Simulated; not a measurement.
# CH7ClN2Si, SMILES C[Si](N)(N)Cl: energies of removing a hydrogen

Computed with the program's Python interface.

Notebook, run cell by cell (the value of a cell's last expression is shown):

**Cell 1**
```python
import dft as az
```

**Cell 2**
```python
BASIS_SET = "def2-TZVP"
XC = "b3lyp"
```

**Cell 3**
```python
def single_point(molecule, charge=0, unpaired=0):
    calc = (
        molecule.calculation()
        .basis(gaussian=BASIS_SET)
        .functional(XC)
    )
    if charge:
        calc = calc.charge(charge)
    if unpaired:
        calc = calc.spin("collinear", total=unpaired)
    return calc.run().report["free_energy_ev"]
```

**Cell 4**
```python
def without(molecule, index):
    rest = az.Crystal.molecule()
    for i, site in enumerate(molecule.cartesian_sites):
        if i != index:
            rest = rest.atom(site.symbol, site.position_ang)
    return rest
```

**Cell 5**
```python
system = (
    az.Crystal.molecule()
    .atom("C", (-0.7153, 1.0056, 1.0763))
    .atom("Si", (-0.0221, 0.1471, -0.3343))
    .atom("N", (1.6277, 0.1346, -0.3467))
    .atom("N", (-0.14, -1.51, -0.2506))
    .atom("Cl", (-0.7128, 0.7715, -2.1494))
    .atom("H", (-0.5451, 2.1382, 1.0169))
    .atom("H", (-0.3648, 0.6897, 2.0322))
    .atom("H", (-1.8149, 0.9617, 1.0731))
    .atom("H", (1.9895, -0.178, -1.1946))
    .atom("H", (1.9444, -0.5827, 0.3549))
    .atom("H", (0.0144, -1.9137, -1.1329))
    .atom("H", (-1.1841, -1.7193, -0.1109))
)

whole = single_point(system, 0)
hydrogen = single_point(az.Crystal.molecule().atom("H", (0, 0, 0)), 0, 1)
print(f"E(molecule) = {whole:.5f} eV, E(H) = {hydrogen:.5f} eV")
for index in [7, 11]:
    radical = single_point(without(system, index), 0, 1)
    print(f"H{index}: homolysis {96.485332 * (radical + hydrogen - whole):.1f} kJ/mol")
```
Output:
```text
E(molecule) = -24537.53204 eV, E(H) = -13.66431 eV
H7: homolysis 466.9 kJ/mol
H11: homolysis 430.9 kJ/mol
```

Notes:
- Total energies depend on the basis set; only differences at equal settings carry meaning.
- The geometry is a force-field or estimated start, not a minimum of this method, and the basis set is short of its limit. All parts are taken at fixed geometry, without zero-point energy.
- b3lyp holds the VWN-RPA fit, as in Gaussian; the form of ORCA and Turbomole is b3lyp5.
- Finished in 40 s on 1 thread of Intel(R) Xeon(R) Platinum 8488C (Sapphire Rapids) (shared host), peak memory 0.67 GiB.

(Lines on the test bed's own set-up are left out of the output.)
